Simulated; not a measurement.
# A Ba vacancy in perovskite LiBaF3, 39 atoms, charge −2

How high is the barrier for this jump? The start is relaxed, a band joins it to the far end, and PBEsol and HSE06 are the levels used.

Program: an electronic-structure code, PAW, plane waves. These are calculated values, not measurements.

## 1. Starting point

39 atoms (7 Ba, 8 Li, 24 F); a = 7.917 Å, b = 7.917 Å, c = 7.917 Å, α = 90.00°, β = 90.00°, γ = 90.00°. All atoms were shaken off their sites by about 0.02 Å along each axis. Defect site 1: (0.500, 0.500, 0.500).

Plan of the steps: (2) PBEsol relaxation at the single k point (¼, ¼, ¼), on 1 × NVIDIA GB200 with 8 threads of Arm Neoverse-V2; (3) HSE06 single point at the single k point (¼, ¼, ¼), on 1 × NVIDIA GB200 with 8 threads of Arm Neoverse-V2; (4) PBEsol band at the single k point (¼, ¼, ¼), on 1 × NVIDIA GB200 with 8 threads of Arm Neoverse-V2; (5) HSE06 single point at the single k point (¼, ¼, ¼), on 1 × NVIDIA GB200 with 8 threads of Arm Neoverse-V2.

## 2. Relaxation of the positions (PBEsol)

Contents of in.yaml:

```yaml
crystal:
  lattice:
    - [7.917162, 0.000000, 0.000000]
    - [0.000000, 7.917162, 0.000000]
    - [0.000000, 0.000000, 7.917162]
  atoms:
    - { symbol: Ba, position: [0.008962, 0.000818, 0.998374] }
    - { symbol: Ba, position: [0.999336, 0.005294, 0.503081] }
    - { symbol: Ba, position: [0.001954, 0.505639, 0.998007] }
    - { symbol: Ba, position: [0.000815, 0.502787, 0.502364] }
    - { symbol: Ba, position: [0.498719, 0.997640, 0.001916] }
    - { symbol: Ba, position: [0.499002, 0.997601, 0.494052] }
    - { symbol: Ba, position: [0.497633, 0.504347, 0.000960] }
    - { symbol: Li, position: [0.247793, 0.249945, 0.250683] }
    - { symbol: Li, position: [0.249001, 0.250842, 0.750146] }
    - { symbol: Li, position: [0.248183, 0.750135, 0.249516] }
    - { symbol: Li, position: [0.251858, 0.748908, 0.749773] }
    - { symbol: Li, position: [0.751112, 0.250758, 0.251399] }
    - { symbol: Li, position: [0.749997, 0.246889, 0.747810] }
    - { symbol: Li, position: [0.750877, 0.747301, 0.249747] }
    - { symbol: Li, position: [0.749527, 0.750953, 0.748589] }
    - { symbol: F, position: [0.250808, 0.248630, 0.004965] }
    - { symbol: F, position: [0.248971, 0.250897, 0.500457] }
    - { symbol: F, position: [0.253249, 0.751501, 0.997280] }
    - { symbol: F, position: [0.250742, 0.755804, 0.496660] }
    - { symbol: F, position: [0.757280, 0.250379, 0.002762] }
    - { symbol: F, position: [0.751142, 0.249320, 0.497563] }
    - { symbol: F, position: [0.749016, 0.753239, 0.001850] }
    - { symbol: F, position: [0.748105, 0.747526, 0.501792] }
    - { symbol: F, position: [0.002248, 0.252279, 0.256235] }
    - { symbol: F, position: [0.998452, 0.249668, 0.747561] }
    - { symbol: F, position: [0.001284, 0.752725, 0.254855] }
    - { symbol: F, position: [0.996633, 0.750266, 0.746628] }
    - { symbol: F, position: [0.503028, 0.249492, 0.250641] }
    - { symbol: F, position: [0.498057, 0.248274, 0.752539] }
    - { symbol: F, position: [0.499902, 0.752371, 0.253514] }
    - { symbol: F, position: [0.504921, 0.750253, 0.758394] }
    - { symbol: F, position: [0.248050, 0.003950, 0.246983] }
    - { symbol: F, position: [0.252259, 0.994784, 0.749597] }
    - { symbol: F, position: [0.251943, 0.495912, 0.251221] }
    - { symbol: F, position: [0.254193, 0.497692, 0.749734] }
    - { symbol: F, position: [0.749802, 0.002593, 0.248337] }
    - { symbol: F, position: [0.746422, 0.000120, 0.749989] }
    - { symbol: F, position: [0.750220, 0.501159, 0.250007] }
    - { symbol: F, position: [0.749817, 0.500319, 0.751155] }
  symmetry: { detect: false }
kpoints:
  mp_grid: { grid: [1, 1, 1], shift: [0.25, 0.25, 0.25] }
hamiltonian:
  xc: pbesol
total_charge: -2
scf:
  occupations: { method: fermi_dirac, width: 0.01 }
relax:
  f_tol: 0.03
  max_steps: 80
  escape_saddle: false
  adjacent_minimum: "off"
output:
  forces: true
  eigenvalues: true
  populations: true
  charged_corrections: { epsilon: 12 }
```

Run with:

```bash
> dft run in.yaml --threads 8 --pin off --max-ram 118750MiB --runs-dir r --events-out ev --progress --plain --backend cuda --devices 0, --max-vram 170GiB
```

The log of this run was not kept. Its report gave:

```csv
item,value
plane waves,9771
k points,1
bands,171
electrons,264
SCF iterations of the last step,4
free energy (eV),-61925.9889
E at zero smearing (eV),-61925.9889
Fermi energy (eV),7.795
largest force (eV/Å),0.039 on atom 8
monopole term (eV),0.860
```

Run time: 2.6 s. Hardware: 1 × NVIDIA GB200 with 8 threads of Arm Neoverse-V2, shared host; peak host memory 1.7 GiB.

The walk:

```csv
accepted step,energy change (eV),largest force component (eV/Å),SCF cycles
1,0.000,0.805,7
2,-0.970,0.710,7
3,-1.136,0.164,6
4,-1.217,0.024,7
5,-1.217,0.024,4
```

Largest shifts, less the median shift:

```csv
atom,shift (Å),dx,dy,dz
F23,0.168,0.118,0.119,-0.010
F35,0.161,-0.125,0.024,0.099
F34,0.148,-0.103,0.037,-0.099
F30,0.145,0.008,0.085,-0.118
F39,0.141,0.107,0.003,0.093
F38,0.137,0.099,-0.004,-0.095
F28,0.135,-0.016,-0.088,-0.101
F17,0.127,-0.077,-0.101,0.000
```

The shell about the vacant site (Å):

```csv
atom,before (Å),after (Å),own shift (Å)
F34,2.782,2.927,0.150
F17,2.800,2.929,0.130
F21,2.809,2.932,0.124
F35,2.774,2.934,0.162
F28,2.799,2.934,0.137
F30,2.793,2.935,0.145
F29,2.823,2.935,0.114
F19,2.828,2.936,0.115
```

At the single k point (¼, ¼, ¼) the filled levels end at 4.021 eV and the empty ones begin at 11.568 eV, a spacing of 7.55 eV.

## 3. Single point with HSE06

Contents of in.yaml:

```yaml
crystal:
  lattice:
    - [7.917162, 0.000000, 0.000000]
    - [0.000000, 7.917162, 0.000000]
    - [0.000000, 0.000000, 7.917162]
  atoms:
    - { symbol: Ba, position: [0.000544, 0.000599, 0.000428] }
    - { symbol: Ba, position: [0.000394, 0.000567, 0.500400] }
    - { symbol: Ba, position: [0.000652, 0.500501, 0.000515] }
    - { symbol: Ba, position: [0.000478, 0.500441, 0.500399] }
    - { symbol: Ba, position: [0.500546, 0.000378, 0.000367] }
    - { symbol: Ba, position: [0.500450, 0.000335, 0.500417] }
    - { symbol: Ba, position: [0.500463, 0.500477, 0.000476] }
    - { symbol: Li, position: [0.255927, 0.255936, 0.255893] }
    - { symbol: Li, position: [0.256053, 0.255962, 0.744840] }
    - { symbol: Li, position: [0.255926, 0.745058, 0.255969] }
    - { symbol: Li, position: [0.255937, 0.745040, 0.744966] }
    - { symbol: Li, position: [0.745048, 0.255987, 0.255919] }
    - { symbol: Li, position: [0.745077, 0.255905, 0.744886] }
    - { symbol: Li, position: [0.745222, 0.744993, 0.255863] }
    - { symbol: Li, position: [0.745085, 0.745056, 0.744988] }
    - { symbol: F, position: [0.247365, 0.248221, 0.000430] }
    - { symbol: F, position: [0.238918, 0.237867, 0.500377] }
    - { symbol: F, position: [0.247875, 0.752738, 0.000493] }
    - { symbol: F, position: [0.238660, 0.763024, 0.500476] }
    - { symbol: F, position: [0.753898, 0.247511, 0.000478] }
    - { symbol: F, position: [0.762207, 0.238505, 0.500348] }
    - { symbol: F, position: [0.753273, 0.753439, 0.000523] }
    - { symbol: F, position: [0.762685, 0.762319, 0.500418] }
    - { symbol: F, position: [0.000515, 0.248328, 0.248433] }
    - { symbol: F, position: [0.000555, 0.247515, 0.752488] }
    - { symbol: F, position: [0.000593, 0.752790, 0.248130] }
    - { symbol: F, position: [0.000507, 0.753483, 0.752980] }
    - { symbol: F, position: [0.500610, 0.238126, 0.237833] }
    - { symbol: F, position: [0.500564, 0.238832, 0.763182] }
    - { symbol: F, position: [0.500515, 0.762912, 0.238589] }
    - { symbol: F, position: [0.500658, 0.762241, 0.762856] }
    - { symbol: F, position: [0.247541, 0.000599, 0.247355] }
    - { symbol: F, position: [0.248397, 0.000481, 0.753398] }
    - { symbol: F, position: [0.238605, 0.500399, 0.238595] }
    - { symbol: F, position: [0.238081, 0.500510, 0.762097] }
    - { symbol: F, position: [0.753566, 0.000470, 0.247980] }
    - { symbol: F, position: [0.752652, 0.000536, 0.752652] }
    - { symbol: F, position: [0.762334, 0.500487, 0.237871] }
    - { symbol: F, position: [0.762936, 0.500444, 0.762827] }
  symmetry: { detect: false }
kpoints:
  mp_grid: { grid: [1, 1, 1], shift: [0.25, 0.25, 0.25] }
hamiltonian:
  xc: hse06
total_charge: -2
scf:
  occupations: { method: fermi_dirac, width: 0.01 }
output:
  forces: true
  eigenvalues: true
  populations: true
  charged_corrections: { epsilon: 12 }
  eigenstates: { kpoints: [[0.25, 0.25, 0.25]], e_range: [-6.0, 6.0], localisation: true }
```

Run with:

```bash
> dft run in.yaml --threads 8 --pin off --max-ram 118750MiB --runs-dir r --events-out ev --progress --plain --backend cuda --devices 0, --max-vram 170GiB
```

Only the run's report was kept, not its log:

```csv
item,value
plane waves,9771
k points,1
bands,171
electrons,264
SCF iterations,16
outer exchange loops,2
free energy (eV),-62768.7140
E at zero smearing (eV),-62768.7140
Fermi energy (eV),7.398
largest force (eV/Å),0.067 on atom 8
monopole term (eV),0.860
```

It took 5.7 s on 1 × NVIDIA GB200 with 8 threads of Arm Neoverse-V2, shared host; peak host memory 2.3 GiB.

Top filled level 2.526 eV, lowest empty level 12.269 eV: 9.74 eV apart at the single k point (¼, ¼, ¼).

Frontier states and how far they spread:

```csv
level (eV),spin,filling,atoms sharing it,main element,its share,largest atom
-0.15,both,2.00,21.3,F,0.97,–
-0.09,both,2.00,21.2,F,0.96,–
-0.09,both,2.00,21.2,F,0.96,–
-0.08,both,2.00,18.4,F,0.95,–
0.00,both,2.00,22.6,F,0.95,–
0.00,both,2.00,22.5,F,0.95,–
9.74,both,0.00,19.0,Ba,0.53,Ba1 (0.11)
9.74,both,0.00,19.0,Ba,0.53,Ba1 (0.11)
```

Forces by HSE06 reach 0.07 eV/Å at most on these atoms (on Li8).

## 4. Nudged elastic band for the jump

in.yaml, as its differences from that of step 3:

```diff
@@ -49,3 +49,3 @@
 hamiltonian:
-  xc: hse06
+  xc: pbesol
 total_charge: -2
@@ -53,7 +53,46 @@
   occupations: { method: fermi_dirac, width: 0.01 }
-output:
-  forces: true
-  eigenvalues: true
-  populations: true
-  charged_corrections: { epsilon: 12 }
-  eigenstates: { kpoints: [[0.25, 0.25, 0.25]], e_range: [-6.0, 6.0], localisation: true }
+neb:
+  images: 5
+  f_tol: 0.06
+  max_iterations: 90
+  relax_end_points: true
+  final_atoms:
+    - { symbol: Ba, position: [0.000544, 0.000599, 0.000428] }
+    - { symbol: Ba, position: [0.000394, 0.000567, 0.500400] }
+    - { symbol: Ba, position: [0.000652, 0.500501, 0.000515] }
+    - { symbol: Ba, position: [0.500000, 0.500000, 0.500000] }
+    - { symbol: Ba, position: [0.500546, 0.000378, 0.000367] }
+    - { symbol: Ba, position: [0.500450, 0.000335, 0.500417] }
+    - { symbol: Ba, position: [0.500463, 0.500477, 0.000476] }
+    - { symbol: Li, position: [0.255927, 0.255936, 0.255893] }
+    - { symbol: Li, position: [0.256053, 0.255962, 0.744840] }
+    - { symbol: Li, position: [0.255926, 0.745058, 0.255969] }
+    - { symbol: Li, position: [0.255937, 0.745040, 0.744966] }
+    - { symbol: Li, position: [0.745048, 0.255987, 0.255919] }
+    - { symbol: Li, position: [0.745077, 0.255905, 0.744886] }
+    - { symbol: Li, position: [0.745222, 0.744993, 0.255863] }
+    - { symbol: Li, position: [0.745085, 0.745056, 0.744988] }
+    - { symbol: F, position: [0.247365, 0.248221, 0.000430] }
+    - { symbol: F, position: [0.238918, 0.237867, 0.500377] }
+    - { symbol: F, position: [0.247875, 0.752738, 0.000493] }
+    - { symbol: F, position: [0.238660, 0.763024, 0.500476] }
+    - { symbol: F, position: [0.753898, 0.247511, 0.000478] }
+    - { symbol: F, position: [0.762207, 0.238505, 0.500348] }
+    - { symbol: F, position: [0.753273, 0.753439, 0.000523] }
+    - { symbol: F, position: [0.762685, 0.762319, 0.500418] }
+    - { symbol: F, position: [0.000515, 0.248328, 0.248433] }
+    - { symbol: F, position: [0.000555, 0.247515, 0.752488] }
+    - { symbol: F, position: [0.000593, 0.752790, 0.248130] }
+    - { symbol: F, position: [0.000507, 0.753483, 0.752980] }
+    - { symbol: F, position: [0.500610, 0.238126, 0.237833] }
+    - { symbol: F, position: [0.500564, 0.238832, 0.763182] }
+    - { symbol: F, position: [0.500515, 0.762912, 0.238589] }
+    - { symbol: F, position: [0.500658, 0.762241, 0.762856] }
+    - { symbol: F, position: [0.247541, 0.000599, 0.247355] }
+    - { symbol: F, position: [0.248397, 0.000481, 0.753398] }
+    - { symbol: F, position: [0.238605, 0.500399, 0.238595] }
+    - { symbol: F, position: [0.238081, 0.500510, 0.762097] }
+    - { symbol: F, position: [0.753566, 0.000470, 0.247980] }
+    - { symbol: F, position: [0.752652, 0.000536, 0.752652] }
+    - { symbol: F, position: [0.762334, 0.500487, 0.237871] }
+    - { symbol: F, position: [0.762936, 0.500444, 0.762827] }
```

Run with:

```bash
> dft run in.yaml --threads 8 --pin off --max-ram 118750MiB --runs-dir r --events-out ev --progress --plain --backend cuda --devices 0, --max-vram 170GiB
```

Only the run's report was kept, not its log:

```csv
item,value
plane waves,9771
k points,1
bands,171
electrons,264
SCF iterations of the last step,7
free energy (eV),-61923.6044
E at zero smearing (eV),-61923.6044
Fermi energy (eV),7.592
largest force (eV/Å),0.032 on atom 1
```

It took 14 s on 1 × NVIDIA GB200 with 8 threads of Arm Neoverse-V2, shared host; peak host memory 1.9 GiB.

The converged band, image by image:

```csv
image,path (Å),energy (eV),Ba4: x,y,z (Å)
0,0.00,0.000,0.004,3.962,3.962
1,0.78,0.383,0.581,3.964,3.964
2,1.55,1.519,1.247,3.963,3.963
3,2.33,2.386,1.984,3.962,3.962
4,3.10,1.520,2.719,3.962,3.961
5,3.88,0.384,3.385,3.960,3.960
6,4.65,0.000,3.963,3.962,3.962
```

At the highest image the nearest atoms to Ba4 are F34 at 2.38 Å, F35 at 2.38 Å, F19 at 2.38 Å, F17 at 2.38 Å, Li10 at 3.03 Å.

The barrier read from these images is 2.39 eV, at the single k point (¼, ¼, ¼) in a cell of 39 atoms; the order of the top was left open.

## 5. HSE06 single point

Contents of in.yaml:

```yaml
crystal:
  lattice:
    - [7.917162, 0.000000, 0.000000]
    - [0.000000, 7.917162, 0.000000]
    - [0.000000, 0.000000, 7.917162]
  atoms:
    - { symbol: Ba, position: [0.992781, 0.000414, 0.000358] }
    - { symbol: Ba, position: [0.988538, 0.000496, 0.500487] }
    - { symbol: Ba, position: [0.988557, 0.500529, 0.000464] }
    - { symbol: Ba, position: [0.250532, 0.500470, 0.500422] }
    - { symbol: Ba, position: [0.508320, 0.000550, 0.000511] }
    - { symbol: Ba, position: [0.512539, 0.000459, 0.500386] }
    - { symbol: Ba, position: [0.512520, 0.500439, 0.000396] }
    - { symbol: Li, position: [0.250559, 0.230229, 0.230183] }
    - { symbol: Li, position: [0.250548, 0.230256, 0.770657] }
    - { symbol: Li, position: [0.250538, 0.770705, 0.230208] }
    - { symbol: Li, position: [0.250522, 0.770726, 0.770678] }
    - { symbol: Li, position: [0.750581, 0.267581, 0.267531] }
    - { symbol: Li, position: [0.750550, 0.267532, 0.733385] }
    - { symbol: Li, position: [0.750526, 0.733430, 0.267481] }
    - { symbol: Li, position: [0.750489, 0.733386, 0.733340] }
    - { symbol: F, position: [0.250558, 0.234386, 0.000433] }
    - { symbol: F, position: [0.250543, 0.199559, 0.500679] }
    - { symbol: F, position: [0.250521, 0.766581, 0.000432] }
    - { symbol: F, position: [0.250534, 0.801390, 0.500204] }
    - { symbol: F, position: [0.750574, 0.244862, 0.000498] }
    - { symbol: F, position: [0.750532, 0.228169, 0.500391] }
    - { symbol: F, position: [0.750503, 0.756103, 0.000374] }
    - { symbol: F, position: [0.750555, 0.772791, 0.500478] }
    - { symbol: F, position: [0.007690, 0.247364, 0.247316] }
    - { symbol: F, position: [0.007145, 0.247264, 0.753768] }
    - { symbol: F, position: [0.007124, 0.753810, 0.247251] }
    - { symbol: F, position: [0.007530, 0.753745, 0.753666] }
    - { symbol: F, position: [0.493530, 0.247253, 0.247218] }
    - { symbol: F, position: [0.493954, 0.247176, 0.753615] }
    - { symbol: F, position: [0.493933, 0.753678, 0.247106] }
    - { symbol: F, position: [0.493392, 0.753590, 0.753561] }
    - { symbol: F, position: [0.250539, 0.000480, 0.234251] }
    - { symbol: F, position: [0.250575, 0.000480, 0.766620] }
    - { symbol: F, position: [0.250558, 0.500726, 0.199546] }
    - { symbol: F, position: [0.250510, 0.500250, 0.801307] }
    - { symbol: F, position: [0.750594, 0.000546, 0.244859] }
    - { symbol: F, position: [0.750472, 0.000421, 0.756012] }
    - { symbol: F, position: [0.750519, 0.500438, 0.228077] }
    - { symbol: F, position: [0.750586, 0.500526, 0.772787] }
  symmetry: { detect: false }
kpoints:
  mp_grid: { grid: [1, 1, 1], shift: [0.25, 0.25, 0.25] }
hamiltonian:
  xc: hse06
total_charge: -2
scf:
  occupations: { method: fermi_dirac, width: 0.01 }
output:
  forces: true
  eigenvalues: true
  populations: true
  charged_corrections: { epsilon: 12 }
  eigenstates: { kpoints: [[0.25, 0.25, 0.25]], e_range: [-6.0, 6.0], localisation: true }
```

Run with:

```bash
> dft run in.yaml --threads 8 --pin off --max-ram 118750MiB --runs-dir r --events-out ev --progress --plain --backend cuda --devices 0, --max-vram 170GiB
```

Only the run's report was kept, not its log:

```csv
item,value
plane waves,9771
k points,1
bands,171
electrons,264
SCF iterations,15
outer exchange loops,2
free energy (eV),-62766.1643
E at zero smearing (eV),-62766.1643
Fermi energy (eV),7.102
largest force (eV/Å),0.101 on atom 39
monopole term (eV),0.860
```

Wall time 5.8 s (1 × NVIDIA GB200 with 8 threads of Arm Neoverse-V2, shared host); peak host memory 2.2 GiB.

Top filled level 2.663 eV, lowest empty level 11.540 eV: 8.88 eV apart at the single k point (¼, ¼, ¼).

Frontier states and how far they spread:

```csv
level (eV),spin,filling,atoms sharing it,main element,its share,largest atom
-0.24,both,2.00,13.5,F,0.96,F18 (0.12)
-0.22,both,2.00,17.7,F,0.96,–
-0.16,both,2.00,17.4,F,0.95,–
-0.13,both,2.00,15.0,F,0.96,F21 (0.11)
-0.07,both,2.00,15.2,F,0.96,F21 (0.10)
-0.04,both,2.00,17.9,F,0.95,–
0.00,both,2.00,12.5,F,0.95,F21 (0.12)
8.88,both,0.00,4.7,F,0.50,Ba4 (0.44)
```

## 6. Results

| level | time | top filled to lowest empty (eV) |
| --- | --- | --- |
| PBEsol, relaxation | 2.6 s (GPU) | 7.55 |
| HSE06 | 5.7 s (GPU) | 9.74 |
| HSE06, at the band's top | 5.8 s (GPU) | 8.88 |

| quantity | value |
| --- | --- |
| relaxation | 5 recorded steps, 1.22 eV gained |
| largest shift | 0.17 Å (F23) |
| barrier forwards, backwards | 2.39, 2.39 eV |
| jump | Ba by 3.96 Å |
| band iterations | 7 |
| top less start by HSE06 | 2.55 eV |

**Reading.** Relaxation gains 1.22 eV, with shifts up to 0.17 Å (F23). The PBEsol barrier is 2.39 eV forwards and 2.39 eV back, about 92 times kT at 300 K, without charge corrections. The cell's size and k points aren't converged for it. The program's check left the order of the top open. On the same two geometries HSE06 gives 2.55 eV. At the same k points, PBEsol gives a spacing 2.20 eV smaller than the 9.74 eV of HSE06. In a defect cell this spacing can involve defect levels, so it need not be the gap.
